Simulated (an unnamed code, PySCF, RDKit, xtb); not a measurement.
# Which structure has the formula HTeF?, part 2 of 2

Only the formula HTeF is given. Aim: find the structure of lowest free energy at 298.15 K, then its properties.

xtb, the unnamed code and PySCF; isolated molecules.

### Step 14. Electronic excitations (TD-B3LYP/def2-SVPD)

An in-house driver calls PySCF's response routines at TD-B3LYP/def2-SVPD; it has no typed input.

Log:

```text
coarse grid: 15800 points
cycle   1  E = -366.9861337362  dE = -2.659e+01  |g| = 2.747e+00  |ddm| = 9.169e+00
cycle   2  E = -366.2248222023  dE =  7.613e-01  |g| = 2.726e+00  |ddm| = 1.024e+01
cycle   3  E = -368.2035737380  dE = -1.979e+00  |g| = 1.078e+00  |ddm| = 6.919e+00
cycle   4  E = -368.3920320616  dE = -1.885e-01  |g| = 5.979e-01  |ddm| = 1.128e+00
cycle   5  E = -368.4554633068  dE = -6.343e-02  |g| = 9.273e-02  |ddm| = 5.931e-01
cycle   6  E = -368.4584468208  dE = -2.984e-03  |g| = 2.432e-02  |ddm| = 1.669e-01
cycle   7  E = -368.4586853545  dE = -2.385e-04  |g| = 5.387e-03  |ddm| = 4.341e-02
cycle   8  E = -368.4586975063  dE = -1.215e-05  |g| = 5.074e-04  |ddm| = 8.168e-03
cycle   9  E = -368.4586975680  dE = -6.179e-08  |g| = 1.651e-04  |ddm| = 8.314e-04
final grid: 31024 points
cycle  10  E = -368.4586837789  dE = -1.225e-07  |g| = 3.488e-04  |ddm| = 8.935e-04
cycle  11  E = -368.4586837072  dE =  7.165e-08  |g| = 7.153e-04  |ddm| = 7.970e-04
cycle  12  E = -368.4586838053  dE = -9.806e-08  |g| = 3.714e-05  |ddm| = 4.923e-04
cycle  13  E = -368.4586838057  dE = -4.003e-10  |g| = 5.358e-06  |ddm| = 5.705e-05
converged SCF energy = -368.4586838057

Static polarisability (au): isotropic 41.521, principal 40.196 42.182 42.185

Singlet excitations
state   eV       nm        f      main configurations
  1   2.4150    513.4   0.00011   H->L 1.00
  2   4.5653    271.6   0.01053   H->L+1 1.00
  3   5.5888    221.8   0.00871   H-1->L 0.96
  4   6.3081    196.5   0.19420   H->L+2 0.96
  5   6.3641    194.8   0.03789   H->L+3 0.99
  6   6.7559    183.5   0.01572   H->L+4 0.99
  7   6.9111    179.4   0.00492   H->L+5 0.96
  8   7.1114    174.3   0.01871   H-2->L 0.93

Triplet excitations (Tamm-Dancoff, eV): 1.6830 4.0255 4.8007
```

The roots found:

| excited state | energy (eV) | strength |
| --- | --- | --- |
| 1 | 2.415 | 0.0001 |
| 2 | 4.565 | 0.0105 |
| 3 | 5.589 | 0.0087 |
| 4 | 6.308 | 0.1942 |
| 5 | 6.364 | 0.0379 |
| 6 | 6.756 | 0.0157 |
| 7 | 6.911 | 0.0049 |
| 8 | 7.111 | 0.0187 |

### Step 15. The cation at the same geometry (PBE0/def2-TZVPD)

Contents of input.yaml:

```yaml
crystal:
  periodic: [false, false, false]
  atoms:
    - {symbol: F, position_ang: [-3.147819, 0.221735, -1.412585]}
    - {symbol: Te, position_ang: [-4.039793, -0.830176, -2.759622]}
    - {symbol: H, position_ang: [-2.876792, -2.025572, -2.735546]}
basis:
  gaussian:
    orbitals: def2-TZVPD
total_charge: 1
magnetization:
  spin_polarized: true
  initial_magnetization: 1
hamiltonian:
  xc: {name: PBE0}
```

Run with:

```console
$ dft run input.yaml --threads 1 --pin off --max-ram 2610MiB --events-out events.jsonl --progress --plain --runs-dir runs
```

Log:

```text
Warning: RAYON_NUM_THREADS=1 ignored (pool sized by the plan → 1); use --threads N
[... 2 set-up lines as earlier in the session ...]
  parameter a = 0.25
  parameter kappa = 0.804
  parameter beta = 0.06672455060314922
  exchange = (1 - a)*pbe_x(kappa = kappa, mu = beta*pi^2/3) + a*exact_x
  correlation = pbe_c(beta = beta)
725 factors; their error is unknown
mean field evaluation 1: about -10002.4369 eV, gradient 6.5e1 eV
mean field evaluation 2: about -9790.2476 eV, gradient 1.8e2 eV
mean field evaluation 4: about -10015.5366 eV, gradient 7.0e0 eV
mean field evaluation 8: about -10015.6679 eV, gradient 7.3e-2 eV
mean field evaluation 16: about -10015.8387 eV, gradient 8.7e-5 eV
mean field -10015.83869962 eV, -368.0752832316 hartree, gradient 8.7e-5 eV, S^2 0.754147; 0 other end points of the search recorded, 0 dependent functions left out
reference -10015.83873076 eV, -368.0752843760 hartree; 17, 16 occupied and 91, 92 virtual orbitals, 725 factors
Total energy: -10015.83873076 eV, -368.0752843760 hartree
```

It took 3.3 s on 1 thread of Arm Neoverse V1, shared host.

Difference from the parent: 9.16 eV.

### Step 16. The anion at the same geometry (PBE0/def2-TZVPD)

Contents of input.yaml:

```yaml
crystal:
  periodic: [false, false, false]
  atoms:
    - {symbol: F, position_ang: [-3.147819, 0.221735, -1.412585]}
    - {symbol: Te, position_ang: [-4.039793, -0.830176, -2.759622]}
    - {symbol: H, position_ang: [-2.876792, -2.025572, -2.735546]}
basis:
  gaussian: {orbitals: def2-TZVPD}
total_charge: -1
magnetization: {spin_polarized: true, initial_magnetization: 1}
hamiltonian: {xc: pbe0}
scf: {lower_state_search: "off"}
```

Run with:

```console
$ dft run input.yaml --threads 1 --pin off --max-ram 2610MiB --events-out events.jsonl --progress --plain --runs-dir runs
```

Log, cut to the lines that bear on the results:

```text
Warning: RAYON_NUM_THREADS=1 ignored (pool sized by the plan → 1); use --threads N
[... 2 set-up lines as earlier in the session ...]
[...]
725 factors; their error is unknown
[...]
mean field -10025.73635433 eV, -368.4390153334 hartree, gradient 5.7e-6 eV, S^2 0.752271; 0 other end points of the search recorded, 0 dependent functions left out
reference -10025.73638814 eV, -368.4390165759 hartree; 18, 17 occupied and 90, 91 virtual orbitals, 725 factors
Total energy: -10025.73638814 eV, -368.4390165759 hartree
Checks for a lower state left out: stability, starts, cluster_reference, orbital_swaps, neighbouring_geometries, increment
```

It took 2.4 s on 1 thread of Arm Neoverse V1, shared host.

Parent less the species with the added electron: 0.74 eV.

### Step 17. The triplet at the same geometry (PBE0/def2-TZVPD)

Contents of input.yaml:

```yaml
crystal:
  periodic: [false, false, false]
  atoms:
    - {symbol: F, position_ang: [-3.147819, 0.221735, -1.412585]}
    - {symbol: Te, position_ang: [-4.039793, -0.830176, -2.759622]}
    - {symbol: H, position_ang: [-2.876792, -2.025572, -2.735546]}
basis:
  gaussian:
    orbitals: def2-TZVPD
magnetization:
  spin_polarized: true
  initial_magnetization: 2
hamiltonian:
  xc: {name: PBE0}
```

Run with:

```console
$ dft run input.yaml --threads 1 --pin off --max-ram 2610MiB --events-out events.jsonl --progress --plain --runs-dir runs
```

Log, cut to the lines that bear on the results:

```text
Warning: RAYON_NUM_THREADS=1 ignored (pool sized by the plan → 1); use --threads N
[... 7 set-up lines as earlier in the session ...]
725 factors; their error is unknown
mean field evaluation 1: about -10020.8613 eV, gradient 2.7e1 eV
mean field evaluation 2: about -10004.5255 eV, gradient 7.4e1 eV
mean field evaluation 4: about -10023.0935 eV, gradient 2.3e0 eV
mean field evaluation 8: about -10023.1105 eV, gradient 9.1e-2 eV
mean field evaluation 16: about -10023.2814 eV, gradient 8.3e-5 eV
mean field -10023.28136498 eV, -368.3487961390 hartree, gradient 8.3e-5 eV, S^2 2.006696; 0 other end points of the search recorded, 0 dependent functions left out
reference -10023.28140913 eV, -368.3487977613 hartree; 18, 16 occupied and 90, 92 virtual orbitals, 725 factors
Total energy: -10023.28140913 eV, -368.3487977613 hartree
```

It took 3.6 s on 1 thread of Arm Neoverse V1, shared host.

It lies 1.72 eV above the singlet.

### Step 18. Stability of the closed-shell solution (PBE0/def2-SVP)

Contents of job.py:

```python
# F[TeH]
from pyscf import gto, dft

mol = gto.M(
    atom=[
    ('F', (-3.147819, 0.221735, -1.412585)),
    ('Te', (-4.039793, -0.830176, -2.759622)),
    ('H', (-2.876792, -2.025572, -2.735546)),
],
    spin=0,
    ecp={'Te': 'def2-svp'},
    verbose=3,
    max_memory=1860,
    basis='def2-svp',
)

calc0 = dft.RKS(mol)
calc0.xc = 'pbe0'
calc0 = calc0.density_fit(auxbasis='def2-universal-jkfit')
calc0.max_cycle = 100
calc0.grids.level = 3
calc0.kernel()
if not calc0.converged:
    calc0 = calc0.newton().run(calc0.mo_coeff, calc0.mo_occ)

e_final = calc0.e_tot
print(f'total energy: {e_final:.8f} hartree')
mo_i, mo_e, stable_i, stable_e = calc0.stability(internal=True, external=True, return_status=True)
print('stable: internal', stable_i, 'external', stable_e)
```

Run with:

```console
$ OMP_NUM_THREADS=1 python job.py
```

Log:

```text
converged SCF energy = -368.261951736802
total energy: -368.26195174 hartree
<class 'pyscf.df.df_jk.DFRKS'> wavefunction is stable in the internal stability analysis
<class 'pyscf.df.df_jk.DFRKS'> wavefunction is stable in the real -> complex stability analysis
<class 'pyscf.df.df_jk.DFRKS'> wavefunction is stable in the RHF/RKS -> UHF/UKS stability analysis
stable: internal True external True
```

### Step 19. Results

This closing draws on all 2 parts.

| quantity | value |
| --- | --- |
| lowest structure found | F[TeH], singlet, Cs |
| next finalist | F[TeH], triplet, 37.1 kcal/mol higher in G |
| share at equilibrium, among the finalists | 100.0 % |
| funnel | 3 starts, 1 minima at GFN2-xTB, 2 screening runs, 2 relaxed, 2 ranked |
| harmonic wavenumbers, lowest and highest (B3LYP-D4/def2-TZVP) | 601 and 2104 cm⁻¹ |
| rotational constants, same geometry | 6.086, 0.2737, 0.2619 cm⁻¹ |
| dipole moment (PBE0/def2-TZVPD) | 2.23 D |
| HOMO energy (PBE0/def2-TZVPD) | -6.73 eV |
| LUMO energy (PBE0/def2-TZVPD) | -2.66 eV |
| HOMO–LUMO gap (PBE0/def2-TZVPD) | 4.07 eV |
| lowest excitation (TD-B3LYP/def2-SVPD) | 2.42 eV (f = 0.000) |
| strongest of the states computed, same level | 6.31 eV (f = 0.194) |
| lowest triplet excitation, same level, Tamm-Dancoff | 1.68 eV |
| vertical ionisation energy | 9.16 eV |
| vertical electron affinity | 0.74 eV |
| vertical triplet less singlet | +1.72 eV |

What this shows: The lowest structure found is `F[TeH]`. Spin-orbit coupling, which matters for elements this heavy, is left out. The search is not exhaustive (a finite list of starts, one conformer a finalist), so a lower isomer can't be ruled out.
